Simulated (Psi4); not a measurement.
# UMP2/def2-SVPD (core potential) run of InNH3O (SMILES [NH2][In][OH])

Aim: the energy change on altering one bond length of InNH3O at UMP2/def2-SVPD (core potential), from 2 runs. 

Program for the calculation: Psi4 1.11.

**1. The structure to begin with**

The species is InNH3O (6 atoms), meant as a doublet with charge 0. As SMILES, `[NH2][In][OH]`. The shape is that of a PBE0-D4/def2-TZVP optimisation. This is one conformer, not always the lowest.

Bond lengths: N1–In2 2.069 Å, In2–O3 2.009 Å, N1–H4 1.014 Å, N1–H5 1.016 Å, O3–H6 0.960 Å. Angles: N1–In2–O3 111.2°, In2–N1–H4 113.5°, In2–N1–H5 111.0°, In2–O3–H6 114.3°, H4–N1–H5 107.4°.

**2. A single-point energy at UMP2/def2-SVPD (core potential)**

h3inno.py reads:

```python
import psi4

psi4.set_memory(1600000000)
psi4.set_num_threads(1)
psi4.core.set_output_file('run.log', False)

molecule = psi4.geometry("""
0 2
N     -0.980400    -0.217800    -1.044400
In     0.940900    -0.096700    -0.287400
O      0.933000    -0.108100     1.721700
H     -1.045000     0.034400    -2.024100
H     -1.612200     0.391600    -0.531900
H      1.805600    -0.067200     2.120000
symmetry c1
""")

options = {'basis': 'def2-SVPD', 'reference': 'uhf', 'puream': True, 'e_convergence': 1e-09, 'd_convergence': 1e-08, 'scf_type': 'pk', 'num_frozen_docc': 6, 'mp2_type': 'conv', 'maxiter': 200}
psi4.set_options(options)

energy_value, wavefunction = psi4.energy("mp2", return_wfn=True)
print(f'mp2 energy: {energy_value:.10f} Eh')
```

Launch:

```sh
python h3inno.py
```

run.log:

```text
[...]
    !!!  WARNING: ECP capability is in beta. Please check occupations closely.  !!!
[...]
  Running in c1 symmetry.
[...]
  Nuclear repulsion =  118.833842462071871
[...]
  Multiplicity = 2
[...]
  Nalpha       = 20
  Nbeta        = 19
[...]
    Number of basis functions: 99
[...]
   @UHF iter   1:  -319.86010898454992   -1.47811e+00   8.15843e-03 ADIIS/DIIS
[...]
   @UHF iter  17:  -320.17278219079390   -1.62572e-11   8.80787e-09 DIIS
[...]
   @S^2 Observed:                7.667058971E-01
[...]
    Orbital Energies [Eh]
    ---------------------
    Alpha Occupied:
       1A    -20.525736     2A    -15.546294     3A     -5.393147
       4A     -3.652459     5A     -3.647976     6A     -3.643551
       7A     -1.260581     8A     -1.113757     9A     -1.036778
      10A     -1.036047    11A     -1.034722    12A     -1.027116
      13A     -1.016574    14A     -0.633126    15A     -0.620824
      16A     -0.542803    17A     -0.496253    18A     -0.464456
      19A     -0.415538    20A     -0.322177
    Alpha Virtual:
      21A      0.034331    22A      0.058142    23A      0.073298
      24A      0.096356    25A      0.116258    26A      0.127633
[...]
  @UHF Final Energy:  -320.17278219079390
   => Energetics <=
    Nuclear Repulsion Energy =            118.8338424620718712
    One-Electron Energy =                -751.7007576470011827
    Two-Electron Energy =                 312.6941329941354297
    Total Energy =                       -320.1727821907938960
  UHF NO Occupations:
  HONO-2 :   18  A 1.9981892
  HONO-1 :   19  A 1.9941581
[...]
 Multipole Moments:
 ------------------------------------------------------------------------------------
     Multipole            Electronic (a.u.)      Nuclear  (a.u.)        Total (a.u.)
 ------------------------------------------------------------------------------------
 L = 1.  Multiply by 2.5417464519 to convert [e a0] to [Debye]
 Dipole X            :         17.9516022          -17.1659234            0.7856789
 Dipole Y            :          0.4074845            0.0618684            0.4693529
 Dipole Z            :        -11.0549461           10.2217408           -0.8332053
 Magnitude           :                                                    1.2376649
[...]
	SCS-MP2 Total Energy (a.u.)        :  -320.63127939006836
	SOS-MP2 Total Energy (a.u.)        :  -320.58902797752842
	SCSN-MP2 Total Energy (a.u.)       :  -320.39586964900468
[...]
	SOS-PI-MP2 Total Energy (a.u.)     :  -320.65840227531748
[...]
	MP2 Total Energy (a.u.)            :  -320.64640791735906
[...]
```

Standard output:

```text
mp2 energy: -320.6464079174 Eh
```

Run time: 6.3 s. Hardware: 1 thread of Intel Xeon 6975P-C (Granite Rapids), shared host; peak memory 0.59 GiB.

**3. The distorted shape**

run.py reads:

```python
import numpy as np
from ase.calculators.psi4 import Psi4
from ase import Atoms

a = Atoms(['N', 'In', 'O', 'H', 'H', 'H'], positions=[
    [-0.790861, -0.400619, -1.198149],
    [1.130439, -0.279519, -0.441149],
    [1.122539, -0.290919, 1.567951],
    [-0.855461, -0.148419, -2.177849],
    [-1.612200, 0.391600, -0.531900],
    [1.995139, -0.250019, 1.966251],
])
calc = Psi4(atoms=a, method='mp2', basis='def2-SVPD', memory='1600MB', num_threads=1, charge=0, multiplicity=2, label='calc', reference='uhf')
calc.psi4.set_options({'puream': True, 'e_convergence': 1e-09, 'd_convergence': 1e-08, 'scf_type': 'pk', 'num_frozen_docc': 6, 'mp2_type': 'conv', 'maxiter': 200})
a.calc = calc

print(f'energy: {a.get_potential_energy():.6f} eV')
```

Launch:

```sh
python run.py
```

calc.dat:

```text
[...]
    !!!  WARNING: ECP capability is in beta. Please check occupations closely.  !!!
[...]
  Running in c1 symmetry.
[...]
  Nuclear repulsion =  117.596711156953376
[...]
  Multiplicity = 2
[...]
  Nalpha       = 20
  Nbeta        = 19
[...]
    Number of basis functions: 99
[...]
   @UHF iter   1:  -319.79565651618452   -1.59340e+00   8.21060e-03 ADIIS/DIIS
[...]
   @UHF iter  20:  -320.12377742849344   -4.09273e-12   8.61610e-09 DIIS
[...]
   @S^2 Observed:                7.690341277E-01
[...]
    Orbital Energies [Eh]
    ---------------------
    Alpha Occupied:
       1A    -20.525573     2A    -15.573940     3A     -5.393022
       4A     -3.652325     5A     -3.647784     6A     -3.643513
       7A     -1.260402     8A     -1.090773     9A     -1.036512
      10A     -1.035674    11A     -1.034510    12A     -1.026826
      13A     -1.004305    14A     -0.630163    15A     -0.574222
      16A     -0.529309    17A     -0.488092    18A     -0.464288
      19A     -0.415341    20A     -0.322027
    Alpha Virtual:
      21A      0.034584    22A      0.057523    23A      0.071641
      24A      0.093823    25A      0.115475    26A      0.124425
[...]
  @UHF Final Energy:  -320.12377742849344
   => Energetics <=
    Nuclear Repulsion Energy =            117.5967111569533756
    One-Electron Energy =                -749.2983314224378546
    Two-Electron Energy =                 311.5778428369910671
    Total Energy =                       -320.1237774284934403
  UHF NO Occupations:
  HONO-2 :   18  A 1.9981361
  HONO-1 :   19  A 1.9931914
[...]
 Multipole Moments:
 ------------------------------------------------------------------------------------
     Multipole            Electronic (a.u.)      Nuclear  (a.u.)        Total (a.u.)
 ------------------------------------------------------------------------------------
 L = 1.  Multiply by 2.5417464519 to convert [e a0] to [Debye]
 Dipole X            :         18.2223611          -17.4289292            0.7934319
 Dipole Y            :          0.1498118            0.3155495            0.4653612
 Dipole Z            :        -11.2548306           10.4350841           -0.8197465
 Magnitude           :                                                    1.2321037
[...]
	SCS-MP2 Total Energy (a.u.)        :  -320.59122733131630
	SOS-MP2 Total Energy (a.u.)        :  -320.58385386574002
	SCSN-MP2 Total Energy (a.u.)       :  -320.34957114124870
[...]
	SOS-PI-MP2 Total Energy (a.u.)     :  -320.61924436091283
[...]
	MP2 Total Energy (a.u.)            :  -320.60597426246886
[...]
```

The script printed:

```text
energy: -8724.132927 eV
```

It took 6.9 s on 1 thread of Intel Xeon 6975P-C (Granite Rapids), shared host; peak memory 0.6 GiB.

**4. Results**

Level: UMP2/def2-SVPD (core potential), 6 core orbitals frozen.

```
                                                                   quantity          value
                                                  first shape: total energy  -320.64641 Eh
    first shape: HOMO energy (Hartree–Fock orbitals) (highest over α and β)       -8.77 eV
     first shape: LUMO energy (Hartree–Fock orbitals) (lowest over α and β)       -0.17 eV
                   first shape: correlation energy (6 core orbitals frozen)     -473.6 mEh
                             first shape: ⟨S²⟩ of the reference determinant          0.767
                                              distorted shape: total energy  -320.60597 Eh
distorted shape: HOMO energy (Hartree–Fock orbitals) (highest over α and β)       -8.76 eV
 distorted shape: LUMO energy (Hartree–Fock orbitals) (lowest over α and β)       -0.23 eV
               distorted shape: correlation energy (6 core orbitals frozen)     -482.2 mEh
                         distorted shape: ⟨S²⟩ of the reference determinant          0.769
          energy change with the N1–H5 bond stretched from 1.016 to 1.321 Å       1.100 eV
```

**Reading.** With the N1–H5 bond stretched from 1.016 to 1.321 Å the energy rises by 1.10 eV (106 kJ/mol). The first shape isn't relaxed at this level, so the change isn't measured from a minimum.
